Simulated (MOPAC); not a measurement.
# SnSiH6S (SMILES [SiH3][S][SnH3]) at PM6-DH2 (COSMO water), part 2 of 2

MOPAC 23.2.5. Earlier steps stand in the parts before.

**3. The distorted shape at the same level**

job.mop

```
PM6-DH2 ENPART EPS=78.4 1SCF PI AUX(PRECISION=9) THREADS=1
job H6SSiSn

Si -1.043460 1 1.168594 1 -1.097078 1
S 1.028553 1 0.284426 1 -0.662343 1
Sn 0.968370 1 -1.314744 1 1.160663 1
H -1.773164 1 -0.022363 1 -1.261667 1
H -0.664686 1 2.117994 1 -2.054632 1
H -1.444104 1 1.712640 1 0.227661 1
H 2.589384 1 -1.756333 1 1.302281 1
H -0.273316 1 -2.382539 1 0.542542 1
H 0.389702 1 -0.326408 1 2.522359 1
```

Started as:

```
mopac job.mop
```

job.out:

```text
MOPAC v23.2.5
PM6-DH2 CALCULATION RESULTS

 *  PM6-DH2    - CORRECT DISPERSION AND HYDROGEN BOND TERMS USING PM6-DH2
 *  EPS=78.4   - USE COSMO IMPLICIT SOLVATION MODEL
 *  1SCF       - DO 1 SCF AND THEN STOP
 *  THREADS=1  - MULTI-THREADING NOT USED
 *  AUX        - OUTPUT AUXILIARY INFORMATION
 *  ENPART     - ENERGY TO BE PARTITIONED INTO COMPONENTS
 *  PI         - BONDS MATRIX, SPLIT INTO SIGMA-PI-DELL COMPONENTS, TO BE PRINTED
PM6-DH2 ENPART EPS=78.4 1SCF PI AUX(PRECISION=9) THREADS=1
 job H6SSiSn

   ATOM   CHEMICAL          X               Y               Z
  NUMBER   SYMBOL      (ANGSTROMS)     (ANGSTROMS)     (ANGSTROMS)

     1      Si         -1.04346000  *   1.16859400  *  -1.09707800  *
     2       S          1.02855300  *   0.28442600  *  -0.66234300  *
     3      Sn          0.96837000  *  -1.31474400  *   1.16066300  *
     4       H         -1.77316400  *  -0.02236300  *  -1.26166700  *
     5       H         -0.66468600  *   2.11799400  *  -2.05463200  *
     6       H         -1.44410400  *   1.71264000  *   0.22766100  *
     7       H          2.58938400  *  -1.75633300  *   1.30228100  *
     8       H         -0.27331600  *  -2.38253900  *   0.54254200  *
     9       H          0.38970200  *  -0.32640800  *   2.52235900  *

          CARTESIAN COORDINATES

    NO.       ATOM           X           Y           Z

     1        Si         -1.0435      1.1686     -1.0971
     2         S          1.0286      0.2844     -0.6623
     3        Sn          0.9684     -1.3147      1.1607
     4         H         -1.7732     -0.0224     -1.2617
     5         H         -0.6647      2.1180     -2.0546
     6         H         -1.4441      1.7126      0.2277
     7         H          2.5894     -1.7563      1.3023
     8         H         -0.2733     -2.3825      0.5425
     9         H          0.3897     -0.3264      2.5224

           Empirical Formula: H6 Si S Sn  =     9 atoms

      MOLECULAR POINT GROUP   :   C1

      RHF CALCULATION, NO. OF DOUBLY OCCUPIED LEVELS = 10

          *********************************************
          *                                           *
          *                 WARNING                   *
          *                                           *
          *********************************************

          Dispersion parameters missing for Silicon
          Dispersion parameters missing for Tin

          *********************************************
          *                                           *
          *              END OF WARNING               *
          *                                           *
          *********************************************

 -------------------------------------------------------------------------------
 PM6-DH2 ENPART EPS=78.4 1SCF PI AUX(PRECISION=9) THREADS=1
 job H6SSiSn

     1SCF WAS SPECIFIED, SO BFGS WAS NOT USED
     SCF FIELD WAS ACHIEVED

                              PM6-DH2 CALCULATION

          FINAL HEAT OF FORMATION =         15.82826 KCAL/MOL =      66.22543 KJ/MOL
          VAN DER WAALS AREA      =        150.26 SQUARE ANGSTROMS

          DIELECTRIC ENERGY       =         -0.77642 EV
          COSMO AREA              =        150.26 SQUARE ANGSTROMS
          COSMO VOLUME            =        150.32 CUBIC ANGSTROMS

          IONIZATION POTENTIAL    =          9.257315 EV
          HOMO LUMO ENERGIES (EV) =         -9.257 -0.530
          NO. OF FILLED LEVELS    =         10
          MOLECULAR WEIGHT        =        184.8829         POINT GROUP:  C1

          MOLECULAR DIMENSIONS (Angstroms)

            Atom       Atom       Distance
            H     7    H     5     6.07192
            H     9    H     8     2.92710
            S     2    H     9     2.32792

          SCF CALCULATIONS        =          2

          WALL-CLOCK TIME         =      0.020 SECONDS
          COMPUTATION TIME        =      0.019 SECONDS

   ATOM   CHEMICAL          X               Y               Z
  NUMBER   SYMBOL      (ANGSTROMS)     (ANGSTROMS)     (ANGSTROMS)

     1      Si         -1.04346000  *   1.16859400  *  -1.09707800  *
     2       S          1.02855300  *   0.28442600  *  -0.66234300  *
     3      Sn          0.96837000  *  -1.31474400  *   1.16066300  *
     4       H         -1.77316400  *  -0.02236300  *  -1.26166700  *
     5       H         -0.66468600  *   2.11799400  *  -2.05463200  *
     6       H         -1.44410400  *   1.71264000  *   0.22766100  *
     7       H          2.58938400  *  -1.75633300  *   1.30228100  *
     8       H         -0.27331600  *  -2.38253900  *   0.54254200  *
     9       H          0.38970200  *  -0.32640800  *   2.52235900  *

                             CARTESIAN COORDINATES

   1   Si       -1.043460000     1.168594000    -1.097078000
   2    S        1.028553000     0.284426000    -0.662343000
   3   Sn        0.968370000    -1.314744000     1.160663000
   4    H       -1.773164000    -0.022363000    -1.261667000
   5    H       -0.664686000     2.117994000    -2.054632000
   6    H       -1.444104000     1.712640000     0.227661000
   7    H        2.589384000    -1.756333000     1.302281000
   8    H       -0.273316000    -2.382539000     0.542542000
   9    H        0.389702000    -0.326408000     2.522359000

           Empirical Formula: H6 Si S Sn  =     9 atoms

      MOLECULAR POINT GROUP   :   C1

                  EIGENVALUES
 -30.29530 -18.67564 -17.08344 -12.52955 -11.83370 -11.79104 -11.13468 -10.72013
  -9.74194  -9.25732  -0.53047   0.27910   0.68259   0.91578   1.04891   1.35263
   1.50270   1.89430   1.91146   2.04226   2.12835   2.15462   2.24371   3.79048
   4.23863   4.25708   4.62356   4.74517

              NET ATOMIC CHARGES AND DIPOLE CONTRIBUTIONS

  ATOM NO.   TYPE          CHARGE      No. of ELECS.   s-Pop       p-Pop       d-Pop
    1         Si           0.478143        3.5219     1.20640     1.79126     0.52419
    2          S          -1.060299        7.0603     1.93674     5.06445     0.05911
    3         Sn           0.539281        3.4607     1.32463     2.13609
    4          H           0.021153        0.9788     0.97885
    5          H          -0.006639        1.0066     1.00664
    6          H           0.023742        0.9763     0.97626
    7          H           0.000314        0.9997     0.99969
    8          H           0.014571        0.9854     0.98543
    9          H          -0.010266        1.0103     1.01027
 DIPOLE           X         Y         Z       TOTAL
 POINT-CHG.    -5.484    -2.198     3.739     6.992
 HYBRID         1.417     0.433    -1.137     1.868
 SUM           -4.067    -1.766     2.601     5.141

          ATOMIC ORBITAL ELECTRON POPULATIONS

     Atom    s        px        py        pz      x^2-y^2     xz        z^2       yz        xy
    1 Si   1.20640   0.40043   0.69087   0.69996   0.04855   0.06385   0.10900   0.15657   0.14623
    2  S   1.93674   1.64499   1.72394   1.69553   0.01558   0.00602   0.01138   0.01599   0.01013
    3 Sn   1.32463   0.85228   0.65673   0.62709
    4  H   0.97885
    5  H   1.00664
    6  H   0.97626
    7  H   0.99969
    8  H   0.98543
    9  H   1.01027

          SIGMA-PI BOND-ORDER MATRIX

                 S-SIGMA    P-SIGMA      P-PI     D-SIGMA      D-PI      D-DELL
                 Si  1      Si  1      Si  1      Si  1      Si  1      Si  1
------------------------------------------------------------------------------
 S-SIGMA Si  1   0.933046
 P-SIGMA Si  1   0.000000   2.039063
   P-PI  Si  1   0.000000   0.000000   0.045417
 D-SIGMA Si  1   0.000000   0.000000   0.000000   0.000000
   D-PI  Si  1   0.000000   0.000000   0.000000   0.000000   0.000000
  D-DELL Si  1   0.000000   0.000000   0.000000   0.000000   0.000000   0.000000
 S-SIGMA  S  2   0.003924   0.051208   0.000040   0.000000   0.000000   0.000000
 P-SIGMA  S  2   0.082338   0.355851   0.000072   0.000000   0.000000   0.000000
   P-PI   S  2   0.000156   0.003417   0.035577   0.000000   0.000000   0.000000
 D-SIGMA  S  2   0.000000   0.000000   0.000000   0.000000   0.000000   0.000000
   D-PI   S  2   0.000000   0.000000   0.000000   0.000000   0.000000   0.000000
  D-DELL  S  2   0.000000   0.000000   0.000000   0.000000   0.000000   0.000000
 S-SIGMA Sn  3   0.000008   0.000584   0.000007   0.000000   0.000000   0.000000
 P-SIGMA Sn  3   0.000015   0.000203   0.002761   0.000000   0.000000   0.000000
   P-PI  Sn  3   0.000013   0.001908   0.000864   0.000000   0.000000   0.000000
 S-SIGMA  H  4   0.287536   0.532106   0.003492   0.000000   0.000000   0.000000
 S-SIGMA  H  5   0.299438   0.540730   0.000964   0.000000   0.000000   0.000000
 S-SIGMA  H  6   0.259061   0.551288   0.000907   0.000000   0.000000   0.000000
 S-SIGMA  H  7   0.000543   0.001345   0.000439   0.000000   0.000000   0.000000
 S-SIGMA  H  8   0.000006   0.000308   0.000181   0.000000   0.000000   0.000000
 S-SIGMA  H  9   0.000009   0.000115   0.000111   0.000000   0.000000   0.000000

                 S-SIGMA    P-SIGMA      P-PI     D-SIGMA      D-PI      D-DELL
                  S  2       S  2       S  2       S  2       S  2       S  2
------------------------------------------------------------------------------
 S-SIGMA  S  2   0.098241
 P-SIGMA  S  2   0.000000   1.096008
   P-PI   S  2   0.000000   0.000000   0.055589
 D-SIGMA  S  2   0.000000   0.000000   0.000000   0.000000
   D-PI   S  2   0.000000   0.000000   0.000000   0.000000   0.000000
  D-DELL  S  2   0.000000   0.000000   0.000000   0.000000   0.000000   0.000000
 S-SIGMA Sn  3   0.002535   0.073077   0.000009   0.000000   0.000000   0.000000
 P-SIGMA Sn  3   0.038970   0.522560   0.002524   0.000000   0.000000   0.000000
   P-PI  Sn  3   0.000053   0.000305   0.011460   0.000000   0.000000   0.000000
 S-SIGMA  H  4   0.000080   0.009518   0.000013   0.000000   0.000000   0.000000
 S-SIGMA  H  5   0.000381   0.005943   0.001401   0.000000   0.000000   0.000000
 S-SIGMA  H  6   0.000031   0.008946   0.000006   0.000000   0.000000   0.000000
 S-SIGMA  H  7   0.000614   0.008656   0.000923   0.000000   0.000000   0.000000
 S-SIGMA  H  8   0.000265   0.015175   0.000088   0.000000   0.000000   0.000000
 S-SIGMA  H  9   0.000141   0.013566   0.000015   0.000000   0.000000   0.000000

                 S-SIGMA    P-SIGMA      P-PI     S-SIGMA    S-SIGMA    S-SIGMA
                 Sn  3      Sn  3      Sn  3       H  4       H  5       H  6
------------------------------------------------------------------------------
 S-SIGMA Sn  3   0.881069
 P-SIGMA Sn  3   0.000000   2.579888
   P-PI  Sn  3   0.000000   0.000000   0.018590
 S-SIGMA  H  4   0.000008   0.000060   0.000099   0.851004
 S-SIGMA  H  5   0.000620   0.002089   0.000198   0.010784   0.872551
 S-SIGMA  H  6   0.000007   0.000023   0.000042   0.007284   0.009476   0.837084
 S-SIGMA  H  7   0.283200   0.653799   0.001412   0.000006   0.000527   0.000004
 S-SIGMA  H  8   0.274941   0.661327   0.001953   0.000018   0.000000   0.000000
 S-SIGMA  H  9   0.246073   0.695556   0.000283   0.000000   0.000000   0.000008

                 S-SIGMA    S-SIGMA    S-SIGMA
                  H  7       H  8       H  9
------------------------------------------
 S-SIGMA  H  7   0.996864
 S-SIGMA  H  8   0.023503   0.998992
 S-SIGMA  H  9   0.021893   0.021226   0.998996

            For more detail of energy partitioning, add keyword 'LARGE'

                    Total contribution from hydrogen bonds:         0.000 disp.:   -0.191 Tot:    -0.191 kcal/mol

***  SUMMARY OF ENERGY PARTITION  ***
 ---------------------------------------
     ONE-CENTER TERMS

 ELECTRON-NUCLEAR  (ONE-ELECTRON)         -528.8276 EV
 ELECTRON-ELECTRON (TWO-ELECTRON)          199.6415 EV

 TOTAL OF ONE-CENTER TERMS                -329.1861 EV
 ---------------------------------------
     TWO-CENTER TERMS

 RESONANCE ENERGY                          -62.2255 EV
 EXCHANGE ENERGY                           -28.8495 EV

 EXCHANGE + RESONANCE ENERGY:              -91.0750 EV

 ELECTRON-ELECTRON REPULSION               693.7833 EV
 ELECTRON-NUCLEAR ATTRACTION             -1416.4334 EV
 NUCLEAR-NUCLEAR REPULSION                 741.1232 EV

 TOTAL ELECTROSTATIC INTERACTION            18.4730 EV

 GRAND TOTAL OF TWO-CENTER TERMS           -72.6020 EV
 ---------------------------------------
 ETOT (EONE + ETWO)                       -401.7880 EV

 *                    *
 * JOB ENDED NORMALLY *
 *                    *

 TOTAL JOB TIME:             0.02 SECONDS

 == MOPAC DONE ==
```

Wall time 0.04 s (1 thread of Arm Neoverse N1, shared host).

Atomic charges (e):

| atom | program's own |
| --- | --- |
| Si1 | +0.478 |
| S2 | -1.060 |
| Sn3 | +0.539 |
| H4 | +0.021 |
| H5 | -0.007 |
| H6 | +0.024 |
| H7 | +0.000 |
| H8 | +0.015 |
| H9 | -0.010 |

**4. Results**

The summary covers parts 1 to 2.

Level: PM6-DH2 (COSMO water).

```
                              quantity          value
            first shape: dipole moment         4.28 D
              first shape: HOMO energy       -9.65 eV
              first shape: LUMO energy       -0.60 eV
            first shape: HOMO–LUMO gap        9.05 eV
        first shape: heat of formation   9.3 kcal/mol
        distorted shape: dipole moment         5.14 D
          distorted shape: HOMO energy       -9.26 eV
          distorted shape: LUMO energy       -0.53 eV
        distorted shape: HOMO–LUMO gap        8.73 eV
    distorted shape: heat of formation  15.8 kcal/mol
energy change with the atoms displaced       0.283 eV
```

In words: With the atoms displaced the energy rises by 0.28 eV (27.3 kJ/mol). The first shape isn't relaxed at this level, so the change isn't measured from a minimum.
